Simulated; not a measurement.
# BaTe-BaS mixtures: a scan of ordered alloys across composition

Computed with the Python package of the program (0.2.0).

The script, `run_alloy.py`:
```python
from collections import Counter
import csv
import warnings

import dft
import numpy as np


def rocksalt(first, second, a):
    return (
        dft.Lattice.fcc(a)
        .space_group(225)
        .atom(first, (0, 0, 0))
        .atom(second, (0.5, 0.5, 0.5))
        .primitive()
    )

A_FIRST, A_LAST = 6.82, 6.39


def ground_state(name, crystal):
    calc = (
        crystal.calculation()
        .eigensolver("davidson", mixed_precision=False)
        .basis(31 * dft.Ry)
        .scf(tolerance=1e-06, algorithm="direct_min")
        .functional("pbe")
        .accuracy("medium")
        .kpoints(spacing=0.4)
        .occupations("cold", width=0.02)
        .band_table()
    )
    calc = calc.relax(force_tolerance=0.01, max_steps=40, cell=True)
    return calc.run(threads=1, pin="off")


def volume_per_atom(outcome):
    return abs(np.linalg.det(outcome.lattice.cell_ang)) / len(outcome.lattice.sites)


def counts(outcome):
    return Counter(site.symbol for site in outcome.lattice.sites)


def gap_ev(outcome):
    # nan where the run reports no band edges: a metal, overlapping bands, or a gap that is small against the smearing
    edges = outcome.report.get("band_edges_ev")
    return edges[1] - edges[0] if edges else float("nan")

warnings.simplefilter("ignore")

phases = {}
for k in range(4 + 1):
    a = A_FIRST + (A_LAST - A_FIRST) * k / 4
    cell = rocksalt("Ba", "Te", a).conventional().resolved()
    sites = [site.position for site in cell.sites if site.symbol == "Te"]
    for position in sites[:k]:
        cell = cell.substitution("S", at=position, replaces="Te")
    phases[f"Te{4 - k}S{k}"] = cell.resolved()

done = {}
for name, crystal in phases.items():
    done[name] = ground_state(name, crystal)
    print(f"{name}: {done[name].report['energy_sigma0_ev']:.4f} eV, {len(done[name].lattice.sites)} atoms")

# mixing quantities against the straight line between the end members, both on this lattice
x = {name: counts(o)["S"] / (counts(o)["Te"] + counts(o)["S"]) for name, o in done.items()}
first, last = min(x, key=x.get), max(x, key=x.get)
energy = {name: o.report["energy_sigma0_ev"] / len(o.lattice.sites) for name, o in done.items()}
volume = {name: volume_per_atom(o) for name, o in done.items()}
rows = []
for name in sorted(done, key=x.get):
    line = lambda table: (1 - x[name]) * table[first] + x[name] * table[last]
    rows.append((name, x[name], 1000 * (energy[name] - line(energy)), volume[name], 100 * (volume[name] / line(volume) - 1), gap_ev(done[name])))
with open("alloy.csv", "w", newline="") as handle:
    writer = csv.writer(handle)
    writer.writerow(["cell", "x(S)", "E_mix (meV/atom)", "V (A^3/atom)", "excess V (%)", "gap (eV)"])
    writer.writerows([round(v, 4) if isinstance(v, float) else v for v in row] for row in rows)
print(open("alloy.csv").read())
# a fit of these few cells to Omega x(1 - x); small periodic cells, not a random solution
shape = np.array([row[1] * (1 - row[1]) for row in rows])
print("Omega =", round(float(shape @ [row[2] for row in rows] / (shape @ shape)), 1), "meV/atom")
xs, gaps = np.array([row[1] for row in rows]), np.array([row[5] for row in rows])
bow = xs * (1 - xs)
if np.isfinite(gaps).all():
    print("bowing parameter of these cells", round(float(bow @ ((1 - xs) * gaps[0] + xs * gaps[-1] - gaps) / (bow @ bow)), 2), "eV")
```

```console
$ python run_alloy.py
Te4S0: -51732.5185 eV, 8 atoms
Te3S1: -45654.7732 eV, 8 atoms
Te2S2: -39577.2789 eV, 8 atoms
Te1S3: -33500.1196 eV, 8 atoms
Te0S4: -27423.4220 eV, 8 atoms
cell,x(S),E_mix (meV/atom),V (A^3/atom),excess V (%),gap (eV)
Te4S0,0.0,0.0,44.162,0.0,1.6548
Te3S1,0.25,58.8951,41.6861,0.5965,1.7352
Te2S2,0.5,86.4172,39.0748,0.9269,1.7915
Te1S3,0.75,72.0642,36.2792,0.7952,1.9921
Te0S4,1.0,0.0,33.27,0.0,2.2311

Omega = 347.6 meV/atom
bowing parameter of these cells 0.51 eV
```

The settings weren't tested for convergence. Along an axis with an odd division the mesh misses the point at one half; a gap read on a finite mesh is an upper bound on this functional's gap. Semilocal gaps usually lie well under measured ones. The program warned that this SCF threshold is loose for forces or stresses. Gaps and levels are Kohn-Sham values on a finite set of k-points, without spin-orbit coupling. These are small ordered cells, with both end members on the same lattice, which need not be their own; they aren't random solutions. Differences under 10 to 15 meV an atom lie within the error of mesh and functional. The cells are prototypes set up for this calculation and needn't exist. The script silences warnings, which a real study should read. Hardware and time: 3.4 min on 1 thread of Intel(R) Xeon(R) Platinum 8488C (Sapphire Rapids) (shared host), peak memory 0.74 GiB.
